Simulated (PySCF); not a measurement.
# C₂H₂BCl₂N: NMR shifts at several levels of theory

How much do the NMR shifts of C₂H₂BCl₂N (`N#CCB(Cl)Cl`) depend on the level of theory, and what does each level cost?

The runs use PySCF 2.14.0, with density-fitted response routines of our own; the level of theory stands in each step. All values are computed, except where a source is named. Atoms are numbered from 0 throughout.

## Step 1: Starting geometry

8 atoms, charge 0, multiplicity 1; geometry from: GFN2-xTB. The atoms were then displaced at random by about 0.01 Å, so the start is not that level's minimum.

Bonds of the start (Å): N0–C1 1.12, C1–C2 1.44, C2–B3 1.66, B3–Cl4 1.70, B3–Cl5 1.70, C2–H6 1.08, C2–H7 1.08.

## Step 2: Geometry optimisation at PBE0-D3(BJ)/def2-SVP

The job: settings as JSON, then the geometry in Å.

```
{"job": {"xc": "PBE0", "basis": "def2-SVP", "d3": "d3bj", "grid": 1, "shake": 0.01, "kind": "geom"}, "charge": 0, "multiplicity": 1}
N     -1.277110     2.140690     0.260760
C     -0.964190     1.093120     0.036900
C     -0.547700    -0.251960    -0.257230
B      1.042140    -0.469080     0.155720
Cl     2.165020    -0.887290    -1.044630
Cl     1.493750    -0.294800     1.789050
H     -1.169910    -0.919700     0.322790
H     -0.686860    -0.430120    -1.315810
```

Command:

```
> OMP_NUM_THREADS=1 python probes_run.py task.json out
```

One launch serves the whole session: the jobs run in the order shown.

Log:

```text
step   0  E = -1076.59399049  max force = 0.110646
step   1  E = -1076.60121661  max force = 0.018098
step   2  E = -1076.60250417  max force = 0.004615
step   3  E = -1076.60285958  max force = 0.002023
step   4  E = -1076.60298467  max force = 0.002625
step   5  E = -1076.60302929  max force = 0.000876
step   6  E = -1076.60309876  max force = 0.001756
step   7  E = -1076.60320053  max force = 0.003992
step   8  E = -1076.60285287  max force = 0.013291
step   9  E = -1076.60351472  max force = 0.006800
step  10  E = -1076.60370047  max force = 0.005261
step  11  E = -1076.60427401  max force = 0.002021
step  12  E = -1076.60434951  max force = 0.002523
step  13  E = -1076.60386498  max force = 0.003031
step  14  E = -1076.60431465  max force = 0.002211
step  15  E = -1076.60441583  max force = 0.001228
step  16  E = -1076.60443163  max force = 0.000478
step  17  E = -1076.60443529  max force = 0.000251
optimisation converged
```

Wall time 68 s (1 thread of Arm Neoverse V1, shared host); peak memory 0.42 GiB.

Along the way: (the energy doesn't fall at every step)

```csv
step,energy from step 0 (eV),largest force component (eV/Å)
0,0.0000,5.6896
1,-0.1966,0.9306
2,-0.2317,0.2373
3,-0.2413,0.1040
4,-0.2447,0.1350
5,-0.2460,0.0450
6,-0.2478,0.0903
7,-0.2506,0.2053
8,-0.2412,0.6835
9,-0.2592,0.3497
10,-0.2642,0.2705
11,-0.2798,0.1039
12,-0.2819,0.1297
13,-0.2687,0.1559
14,-0.2809,0.1137
15,-0.2837,0.0631
16,-0.2841,0.0246
17,-0.2842,0.0129
```

Close pairs (by a distance rule), those that changed most:

```csv
bond,before (Å),after (Å),change (Å)
C2–B3,1.657,1.580,-0.077
B3–Cl4,1.696,1.747,+0.051
N0–C1,1.116,1.157,+0.041
B3–Cl5,1.704,1.736,+0.032
C2–H6,1.081,1.105,+0.024
C2–H7,1.082,1.105,+0.022
C1–C2,1.438,1.451,+0.012
```

The next job starts from the end point, and lists it.

```csv
at the end point,value
point group (found at 0.08 Å tolerance),Cs
"rotational constants (GHz, main isotopes)","3.668, 1.425, 1.033"
dipole moment (D),3.40
```

## Step 3: NMR shieldings: PBE0/pcSseg-2

The job: settings as JSON, then the geometry in Å.

```
{"job": {"kind": "nmr", "xc": "PBE0", "basis": "pcSseg-2", "pop": false}, "charge": 0, "multiplicity": 1}
N     -0.425302     2.242706     0.077036
C      0.107050     1.357143    -0.443097
C      0.776426     0.246167    -1.092968
B      2.162807    -0.197536    -0.479038
Cl     2.993330    -1.536220    -1.234059
Cl     2.870045     0.586741     0.898537
H      0.112863    -0.637347    -1.093536
H      0.937923     0.481476    -2.160054
```

With the program's defaults for keys left out, this is: GIAO PBE0/pcSseg-2 NMR shielding, non-relativistic, gas phase.

Log:

```text
coarse grid: 8808 points
cycle   1  E = -1077.0251987306  dE =  7.405e-01  |g| = 4.819e-01  |ddm| = 2.192e+00
cycle   2  E = -1076.8426608332  dE =  1.825e-01  |g| = 1.028e+00  |ddm| = 1.256e+00
cycle   3  E = -1077.0824743306  dE = -2.398e-01  |g| = 1.155e-01  |ddm| = 8.440e-01
cycle   4  E = -1077.0851236051  dE = -2.649e-03  |g| = 4.824e-02  |ddm| = 1.120e-01
cycle   5  E = -1077.0855825966  dE = -4.590e-04  |g| = 1.334e-02  |ddm| = 3.752e-02
cycle   6  E = -1077.0856254251  dE = -4.283e-05  |g| = 2.920e-03  |ddm| = 1.499e-02
cycle   7  E = -1077.0856273798  dE = -1.955e-06  |g| = 8.950e-04  |ddm| = 2.711e-03
final grid: 78856 points
cycle   8  E = -1077.0985607029  dE = -6.183e-05  |g| = 6.235e-03  |ddm| = 3.172e-02
cycle   9  E = -1077.0985606302  dE =  7.271e-08  |g| = 5.260e-03  |ddm| = 8.115e-03
cycle  10  E = -1077.0985666876  dE = -6.057e-06  |g| = 1.453e-03  |ddm| = 4.516e-03
cycle  11  E = -1077.0985670304  dE = -3.428e-07  |g| = 7.396e-04  |ddm| = 1.450e-03
cycle  12  E = -1077.0985671433  dE = -1.128e-07  |g| = 1.499e-04  |ddm| = 4.813e-04
cycle  13  E = -1077.0985671478  dE = -4.513e-09  |g| = 3.973e-05  |ddm| = 1.257e-04
cycle  14  E = -1077.0985671482  dE = -3.918e-10  |g| = 9.323e-06  |ddm| = 3.517e-05
converged SCF energy = -1077.0985671482

GIAO shielding tensors (ppm)
atom      isotropic    diamagn.    paramagn.     s11        s22        s33       span
  0 N      -43.216     335.384    -378.600   -216.382   -212.592    299.326    515.708
  1 C       61.502     264.025    -202.524    -56.971    -49.342    290.817    347.788
  2 C      165.207     245.573     -80.365    153.343    154.079    188.200     34.858
  3 B       35.299     192.982    -157.682      0.127     23.075     82.696     82.569
  4 Cl     668.835    1145.885    -477.050    370.247    755.696    880.562    510.315
  5 Cl     638.244    1147.389    -509.145    326.656    696.192    891.884    565.228
  6 H       28.739      31.069      -2.330     23.466     29.494     33.258      9.792
  7 H       28.742      26.634       2.108     23.471     29.478     33.276      9.806
```

Run time: 27 s. Hardware: 1 thread of Arm Neoverse V1, shared host; peak memory 0.92 GiB.

Shifts follow as δ = σ(reference) − σ, with reference shieldings (ppm) from runs at the same level and on the same kind of geometry: ¹H TMS 31.25, ¹³C TMS 184.1, ¹⁵N NH3 261.7, ¹¹B BF3·OEt2 99.1, ³⁵Cl HCl 941. The references are single molecules in the gas phase, so shifts against H2O, NH3, PH3, H3PO4 or CFCl3 are not on the usual liquid scales and can be off by tens of ppm. Atoms listed in one row are averaged.

```csv
atoms,environment,σ (ppm),δ (ppm)
C1,nitrile carbon,61.5,122.6
C2,"sp3 CH2 bonded to B, α to a nitrile",165.2,18.9
"H6, H7","hydrogen on an sp3 CH2 bonded to B, α to a nitrile",28.74,2.50
N0,nitrile nitrogen,-43.2,304.9
B3,"boron bonded to C, 2 Cl",35.3,63.8
"Cl4, Cl5",chlorine bonded to B,654,287
```

## Step 4: NMR shieldings: mPW1PW91/pcSseg-2

Settings changed since step 3:

```diff
@@ -1,2 +1,2 @@
-{"job": {"kind": "nmr", "xc": "PBE0", "basis": "pcSseg-2", "pop": false}, "charge": 0, "multiplicity": 1}
+{"job": {"kind": "nmr", "xc": "mPW1PW91", "basis": "pcSseg-2", "pop": false}, "charge": 0, "multiplicity": 1}
 N     -0.425302     2.242706     0.077036
```

Level: GIAO mPW1PW91/pcSseg-2 NMR shielding, non-relativistic, gas phase.

Log:

```text
coarse grid: 8808 points
cycle   1  E = -1077.5179101962  dE =  7.422e-01  |g| = 4.942e-01  |ddm| = 2.182e+00
cycle   2  E = -1077.3263022845  dE =  1.916e-01  |g| = 1.052e+00  |ddm| = 1.289e+00
cycle   3  E = -1077.5780387826  dE = -2.517e-01  |g| = 1.194e-01  |ddm| = 8.846e-01
cycle   4  E = -1077.5808961637  dE = -2.857e-03  |g| = 4.810e-02  |ddm| = 1.151e-01
cycle   5  E = -1077.5813459070  dE = -4.497e-04  |g| = 1.400e-02  |ddm| = 3.806e-02
cycle   6  E = -1077.5813934311  dE = -4.752e-05  |g| = 2.868e-03  |ddm| = 1.555e-02
cycle   7  E = -1077.5813952993  dE = -1.868e-06  |g| = 9.131e-04  |ddm| = 2.660e-03
final grid: 78856 points
cycle   8  E = -1077.5922233883  dE = -5.186e-05  |g| = 4.900e-03  |ddm| = 3.097e-02
cycle   9  E = -1077.5922223390  dE =  1.049e-06  |g| = 4.628e-03  |ddm| = 6.189e-03
cycle  10  E = -1077.5922268751  dE = -4.536e-06  |g| = 1.781e-03  |ddm| = 3.932e-03
cycle  11  E = -1077.5922274408  dE = -5.658e-07  |g| = 7.378e-04  |ddm| = 1.530e-03
cycle  12  E = -1077.5922275503  dE = -1.095e-07  |g| = 1.192e-04  |ddm| = 4.420e-04
cycle  13  E = -1077.5922275533  dE = -2.931e-09  |g| = 3.585e-05  |ddm| = 1.221e-04
cycle  14  E = -1077.5922275536  dE = -3.231e-10  |g| = 7.079e-06  |ddm| = 3.126e-05
converged SCF energy = -1077.5922275536

GIAO shielding tensors (ppm)
atom      isotropic    diamagn.    paramagn.     s11        s22        s33       span
  0 N      -44.267     335.249    -379.516   -218.046   -214.268    299.514    517.560
  1 C       61.007     264.005    -202.997    -57.739    -50.140    290.901    348.640
  2 C      164.614     245.630     -81.017    152.897    153.460    187.485     34.588
  3 B       35.276     193.012    -157.736      0.434     23.096     82.298     81.864
  4 Cl     669.143    1146.107    -476.965    370.169    756.789    880.470    510.301
  5 Cl     638.648    1147.623    -508.976    326.838    698.035    891.070    564.232
  6 H       28.793      31.082      -2.289     23.536     29.549     33.293      9.757
  7 H       28.795      26.636       2.160     23.541     29.534     33.312      9.771
```

Wall time 28 s (1 thread of Arm Neoverse V1, shared host); peak memory 0.92 GiB.

This run: δ C1 122.5, C2 18.9, N0 304.8, B3 63.8, H6 2.50 ppm (means over like atoms).

## Step 5: Nuclear shieldings: WP04/pcSseg-2

Settings changed since step 4:

```diff
@@ -1,2 +1,2 @@
-{"job": {"kind": "nmr", "xc": "mPW1PW91", "basis": "pcSseg-2", "pop": false}, "charge": 0, "multiplicity": 1}
+{"job": {"kind": "nmr", "xc": "WP04", "basis": "pcSseg-2", "pop": false}, "charge": 0, "multiplicity": 1}
 N     -0.425302     2.242706     0.077036
```

With the program's defaults for keys left out, this is: GIAO WP04/pcSseg-2 NMR shielding, non-relativistic, gas phase.

Log:

```text
coarse grid: 8808 points
cycle   1  E = -1089.5532365551  dE =  6.859e-01  |g| = 7.792e-01  |ddm| = 2.117e+00
cycle   2  E = -1089.1167608014  dE =  4.365e-01  |g| = 1.547e+00  |ddm| = 1.810e+00
cycle   3  E = -1089.6440356414  dE = -5.273e-01  |g| = 4.147e-01  |ddm| = 1.372e+00
cycle   4  E = -1089.6818238051  dE = -3.779e-02  |g| = 4.850e-02  |ddm| = 2.419e-01
cycle   5  E = -1089.6820276712  dE = -2.039e-04  |g| = 3.825e-02  |ddm| = 7.186e-02
cycle   6  E = -1089.6823992658  dE = -3.716e-04  |g| = 5.762e-03  |ddm| = 3.580e-02
cycle   7  E = -1089.6824058487  dE = -6.583e-06  |g| = 1.454e-03  |ddm| = 5.168e-03
final grid: 78856 points
cycle   8  E = -1089.6990266332  dE = -8.326e-05  |g| = 7.183e-03  |ddm| = 4.118e-02
cycle   9  E = -1089.6990135095  dE =  1.312e-05  |g| = 1.016e-02  |ddm| = 1.100e-02
cycle  10  E = -1089.6990357380  dE = -2.223e-05  |g| = 3.835e-03  |ddm| = 7.525e-03
cycle  11  E = -1089.6990386734  dE = -2.935e-06  |g| = 9.790e-04  |ddm| = 2.519e-03
cycle  12  E = -1089.6990388441  dE = -1.707e-07  |g| = 2.959e-04  |ddm| = 6.547e-04
cycle  13  E = -1089.6990388653  dE = -2.120e-08  |g| = 5.756e-05  |ddm| = 2.869e-04
cycle  14  E = -1089.6990388661  dE = -8.151e-10  |g| = 1.619e-05  |ddm| = 6.173e-05
converged SCF energy = -1089.6990388661

GIAO shielding tensors (ppm)
atom      isotropic    diamagn.    paramagn.     s11        s22        s33       span
  0 N      -47.985     330.446    -378.432   -224.909   -221.229    302.183    527.092
  1 C       54.031     263.570    -209.539    -68.040    -60.535    290.669    358.709
  2 C      153.239     245.327     -92.089    140.704    143.242    175.769     35.065
  3 B       27.426     193.689    -166.264     -4.196     14.920     71.553     75.749
  4 Cl     671.527    1149.991    -478.464    376.531    775.697    862.354    485.823
  5 Cl     643.475    1151.471    -507.996    339.400    722.491    868.534    529.134
  6 H       29.134      31.968      -2.834     24.153     29.926     33.324      9.172
  7 H       29.137      27.069       2.067     24.156     29.912     33.342      9.186
```

Run time: 27 s. Hardware: 1 thread of Arm Neoverse V1, shared host; peak memory 0.93 GiB.

In short: δ C1 118.1, C2 18.9, N0 292.7, B3 66.8, H6 2.48 ppm (means over like atoms).

## Step 6: Shielding tensors: B97-2/pcSseg-2

Settings changed since step 5:

```diff
@@ -1,2 +1,2 @@
-{"job": {"kind": "nmr", "xc": "WP04", "basis": "pcSseg-2", "pop": false}, "charge": 0, "multiplicity": 1}
+{"job": {"kind": "nmr", "xc": "B97-2", "basis": "pcSseg-2", "pop": false}, "charge": 0, "multiplicity": 1}
 N     -0.425302     2.242706     0.077036
```

Method: GIAO B97-2/pcSseg-2 NMR shielding, non-relativistic, gas phase.

Log:

```text
coarse grid: 8808 points
cycle   1  E = -1077.5413965462  dE =  7.237e-01  |g| = 5.022e-01  |ddm| = 2.196e+00
cycle   2  E = -1077.3299650056  dE =  2.114e-01  |g| = 1.089e+00  |ddm| = 1.363e+00
cycle   3  E = -1077.6019694917  dE = -2.720e-01  |g| = 1.390e-01  |ddm| = 9.460e-01
cycle   4  E = -1077.6060090590  dE = -4.040e-03  |g| = 4.531e-02  |ddm| = 1.216e-01
cycle   5  E = -1077.6063841280  dE = -3.751e-04  |g| = 1.627e-02  |ddm| = 3.933e-02
cycle   6  E = -1077.6064501428  dE = -6.601e-05  |g| = 2.676e-03  |ddm| = 1.718e-02
cycle   7  E = -1077.6064517204  dE = -1.578e-06  |g| = 9.859e-04  |ddm| = 2.622e-03
final grid: 78856 points
cycle   8  E = -1077.6045999002  dE = -7.376e-05  |g| = 7.826e-03  |ddm| = 5.485e-02
cycle   9  E = -1077.6045990059  dE =  8.942e-07  |g| = 5.713e-03  |ddm| = 7.219e-03
cycle  10  E = -1077.6046010566  dE = -2.051e-06  |g| = 4.099e-03  |ddm| = 5.584e-03
cycle  11  E = -1077.6046046529  dE = -3.596e-06  |g| = 4.844e-04  |ddm| = 2.486e-03
cycle  12  E = -1077.6046047031  dE = -5.021e-08  |g| = 7.042e-05  |ddm| = 3.507e-04
cycle  13  E = -1077.6046047041  dE = -9.320e-10  |g| = 2.730e-05  |ddm| = 7.482e-05
converged SCF energy = -1077.6046047041

GIAO shielding tensors (ppm)
atom      isotropic    diamagn.    paramagn.     s11        s22        s33       span
  0 N      -36.768     335.718    -372.486   -207.386   -203.360    300.443    507.829
  1 C       63.555     264.581    -201.026    -53.612    -46.053    290.332    343.944
  2 C      165.138     245.853     -80.715    153.630    154.085    187.700     34.070
  3 B       38.547     193.115    -154.568      5.707     27.386     82.548     76.841
  4 Cl     681.343    1146.436    -465.093    392.552    769.308    882.169    489.617
  5 Cl     652.445    1147.994    -495.549    351.991    712.502    892.840    540.850
  6 H       28.861      31.339      -2.479     23.629     29.625     33.329      9.700
  7 H       28.864      26.538       2.326     23.634     29.610     33.348      9.714
```

Run time: 28 s. Hardware: 1 thread of Arm Neoverse V1, shared host; peak memory 0.93 GiB.

In short: δ C1 119.9, C2 18.3, N0 296.4, B3 61.6, H6 2.50 ppm (means over like atoms).

## Step 7: NMR shieldings: BHandHLYP/pcSseg-2

Settings changed since step 6:

```diff
@@ -1,2 +1,2 @@
-{"job": {"kind": "nmr", "xc": "B97-2", "basis": "pcSseg-2", "pop": false}, "charge": 0, "multiplicity": 1}
+{"job": {"kind": "nmr", "xc": "BHandHLYP", "basis": "pcSseg-2", "pop": false}, "charge": 0, "multiplicity": 1}
 N     -0.425302     2.242706     0.077036
```

With the program's defaults for keys left out, this is: GIAO BHandHLYP/pcSseg-2 NMR shielding, non-relativistic, gas phase.

Log:

```text
coarse grid: 8808 points
cycle   1  E = -1077.4040142612  dE =  8.792e-01  |g| = 5.486e-01  |ddm| = 2.113e+00
cycle   2  E = -1077.3062611421  dE =  9.775e-02  |g| = 9.062e-01  |ddm| = 1.076e+00
cycle   3  E = -1077.4892306978  dE = -1.830e-01  |g| = 7.379e-02  |ddm| = 6.657e-01
cycle   4  E = -1077.4901116112  dE = -8.809e-04  |g| = 5.286e-02  |ddm| = 1.015e-01
cycle   5  E = -1077.4907266300  dE = -6.150e-04  |g| = 6.662e-03  |ddm| = 4.051e-02
cycle   6  E = -1077.4907383272  dE = -1.170e-05  |g| = 2.598e-03  |ddm| = 1.005e-02
cycle   7  E = -1077.4907399013  dE = -1.574e-06  |g| = 4.848e-04  |ddm| = 2.606e-03
final grid: 78856 points
cycle   8  E = -1077.4990043587  dE = -2.070e-05  |g| = 2.430e-03  |ddm| = 1.945e-02
cycle   9  E = -1077.4990045845  dE = -2.258e-07  |g| = 2.258e-03  |ddm| = 3.015e-03
cycle  10  E = -1077.4990056477  dE = -1.063e-06  |g| = 6.796e-04  |ddm| = 1.605e-03
cycle  11  E = -1077.4990057385  dE = -9.080e-08  |g| = 2.249e-04  |ddm| = 5.256e-04
cycle  12  E = -1077.4990057481  dE = -9.587e-09  |g| = 3.242e-05  |ddm| = 1.431e-04
cycle  13  E = -1077.4990057483  dE = -2.472e-10  |g| = 1.143e-05  |ddm| = 3.847e-05
converged SCF energy = -1077.4990057483

GIAO shielding tensors (ppm)
atom      isotropic    diamagn.    paramagn.     s11        s22        s33       span
  0 N      -47.525     333.003    -380.527   -222.557   -219.097    299.079    521.636
  1 C       59.821     265.008    -205.187    -60.882    -52.843    293.189    354.071
  2 C      167.247     242.773     -75.526    156.205    156.251    189.286     33.081
  3 B       37.962     191.724    -153.763      2.926     26.230     84.731     81.805
  4 Cl     702.223    1146.283    -444.060    408.999    808.459    889.213    480.214
  5 Cl     672.926    1147.622    -474.696    366.163    752.133    900.483    534.320
  6 H       29.042      30.848      -1.806     23.675     29.716     33.735     10.060
  7 H       29.044      26.895       2.149     23.678     29.700     33.753     10.075
```

Wall time 28 s (1 thread of Arm Neoverse V1, shared host); peak memory 0.93 GiB.

This run: δ C1 124.4, C2 17.0, N0 307.3, B3 65.6, H6 2.41 ppm (means over like atoms).

## Step 8: Nuclear shieldings: CAM-B3LYP/pcSseg-2

Settings changed since step 7:

```diff
@@ -1,2 +1,2 @@
-{"job": {"kind": "nmr", "xc": "BHandHLYP", "basis": "pcSseg-2", "pop": false}, "charge": 0, "multiplicity": 1}
+{"job": {"kind": "nmr", "xc": "CAM-B3LYP", "basis": "pcSseg-2", "pop": false}, "charge": 0, "multiplicity": 1}
 N     -0.425302     2.242706     0.077036
```

Method: GIAO CAM-B3LYP/pcSseg-2 NMR shielding, non-relativistic, gas phase.

Log:

```text
coarse grid: 8808 points
cycle   1  E = -1077.4331953939  dE =  8.438e-01  |g| = 5.887e-01  |ddm| = 2.090e+00
cycle   2  E = -1077.2949448421  dE =  1.383e-01  |g| = 1.037e+00  |ddm| = 1.229e+00
cycle   3  E = -1077.5278773185  dE = -2.329e-01  |g| = 8.832e-02  |ddm| = 7.420e-01
cycle   4  E = -1077.5291960691  dE = -1.319e-03  |g| = 5.639e-02  |ddm| = 1.109e-01
cycle   5  E = -1077.5298630646  dE = -6.670e-04  |g| = 7.626e-03  |ddm| = 3.955e-02
cycle   6  E = -1077.5298779043  dE = -1.484e-05  |g| = 2.972e-03  |ddm| = 1.207e-02
cycle   7  E = -1077.5298800632  dE = -2.159e-06  |g| = 4.763e-04  |ddm| = 3.078e-03
final grid: 78856 points
cycle   8  E = -1077.5416463579  dE = -3.484e-05  |g| = 3.061e-03  |ddm| = 2.359e-02
cycle   9  E = -1077.5416467764  dE = -4.185e-07  |g| = 2.695e-03  |ddm| = 3.681e-03
cycle  10  E = -1077.5416483241  dE = -1.548e-06  |g| = 7.311e-04  |ddm| = 1.885e-03
cycle  11  E = -1077.5416484073  dE = -8.310e-08  |g| = 3.865e-04  |ddm| = 6.210e-04
cycle  12  E = -1077.5416484358  dE = -2.852e-08  |g| = 4.059e-05  |ddm| = 2.269e-04
cycle  13  E = -1077.5416484361  dE = -3.549e-10  |g| = 1.658e-05  |ddm| = 5.390e-05
converged SCF energy = -1077.5416484361

GIAO shielding tensors (ppm)
atom      isotropic    diamagn.    paramagn.     s11        s22        s33       span
  0 N      -44.572     333.353    -377.925   -218.506   -215.185    299.976    518.483
  1 C       58.069     263.209    -205.141    -62.783    -54.746    291.734    354.517
  2 C      164.535     242.982     -78.447    152.872    153.198    187.536     34.664
  3 B       30.672     191.852    -161.180     -6.588     17.042     81.562     88.150
  4 Cl     672.714    1146.399    -473.685    370.261    773.417    874.463    504.202
  5 Cl     642.300    1147.627    -505.327    327.100    712.608    887.193    560.092
  6 H       28.912      30.761      -1.849     23.631     29.683     33.422      9.791
  7 H       28.915      27.492       1.423     23.636     29.667     33.440      9.805
```

It took 39 s on 1 thread of Arm Neoverse V1, shared host; peak memory 1.1 GiB.

Key values: δ C1 124.5, C2 18.0, N0 306.4, B3 67.2, H6 2.42 ppm (means over like atoms).

## Step 9: NMR shieldings: wB97X-D/pcSseg-2

Settings changed since step 8:

```diff
@@ -1,2 +1,2 @@
-{"job": {"kind": "nmr", "xc": "CAM-B3LYP", "basis": "pcSseg-2", "pop": false}, "charge": 0, "multiplicity": 1}
+{"job": {"kind": "nmr", "xc": "wB97X-D", "basis": "pcSseg-2", "pop": false}, "charge": 0, "multiplicity": 1}
 N     -0.425302     2.242706     0.077036
```

With the program's defaults for keys left out, this is: GIAO wB97X-D/pcSseg-2 NMR shielding, non-relativistic, gas phase.

Log:

```text
coarse grid: 8808 points
cycle   1  E = -1077.4010533180  dE =  8.821e-01  |g| = 6.268e-01  |ddm| = 2.113e+00
cycle   2  E = -1077.2951732306  dE =  1.059e-01  |g| = 9.974e-01  |ddm| = 1.151e+00
cycle   3  E = -1077.5101345363  dE = -2.150e-01  |g| = 8.063e-02  |ddm| = 6.800e-01
cycle   4  E = -1077.5112970607  dE = -1.163e-03  |g| = 5.187e-02  |ddm| = 1.039e-01
cycle   5  E = -1077.5118871882  dE = -5.901e-04  |g| = 6.705e-03  |ddm| = 3.861e-02
cycle   6  E = -1077.5119024317  dE = -1.524e-05  |g| = 2.332e-03  |ddm| = 1.308e-02
cycle   7  E = -1077.5119040074  dE = -1.576e-06  |g| = 4.988e-04  |ddm| = 3.619e-03
final grid: 78856 points
cycle   8  E = -1077.5334579096  dE = -2.574e-04  |g| = 8.098e-03  |ddm| = 6.818e-02
cycle   9  E = -1077.5334636174  dE = -5.708e-06  |g| = 6.876e-03  |ddm| = 1.237e-02
cycle  10  E = -1077.5334736341  dE = -1.002e-05  |g| = 1.034e-03  |ddm| = 5.405e-03
cycle  11  E = -1077.5334737437  dE = -1.096e-07  |g| = 7.489e-04  |ddm| = 1.059e-03
cycle  12  E = -1077.5334738566  dE = -1.130e-07  |g| = 2.570e-04  |ddm| = 4.922e-04
cycle  13  E = -1077.5334738707  dE = -1.406e-08  |g| = 5.527e-05  |ddm| = 2.387e-04
cycle  14  E = -1077.5334738718  dE = -1.114e-09  |g| = 1.278e-05  |ddm| = 7.076e-05
cycle  15  E = -1077.5334738719  dE = -1.019e-10  |g| = 4.955e-06  |ddm| = 3.099e-05
converged SCF energy = -1077.5334738719

GIAO shielding tensors (ppm)
atom      isotropic    diamagn.    paramagn.     s11        s22        s33       span
  0 N      -43.696     333.826    -377.522   -217.927   -214.195    301.035    518.963
  1 C       60.478     264.238    -203.760    -58.951    -51.164    291.550    350.501
  2 C      166.022     245.054     -79.033    154.662    154.776    188.626     33.963
  3 B       36.678     193.085    -156.407      1.962     24.433     83.639     81.677
  4 Cl     684.070    1146.259    -462.189    388.423    778.207    885.581    497.159
  5 Cl     654.633    1147.639    -493.006    345.884    722.046    895.969    550.084
  6 H       28.942      30.896      -1.953     23.656     29.645     33.526      9.871
  7 H       28.946      26.855       2.091     23.661     29.631     33.547      9.886
```

It took 39 s on 1 thread of Arm Neoverse V1, shared host; peak memory 1.1 GiB.

This run: δ C1 123.9, C2 18.4, N0 303.8, B3 63.3, H6 2.41 ppm (means over like atoms).

(Continued in part 2 of 2.)
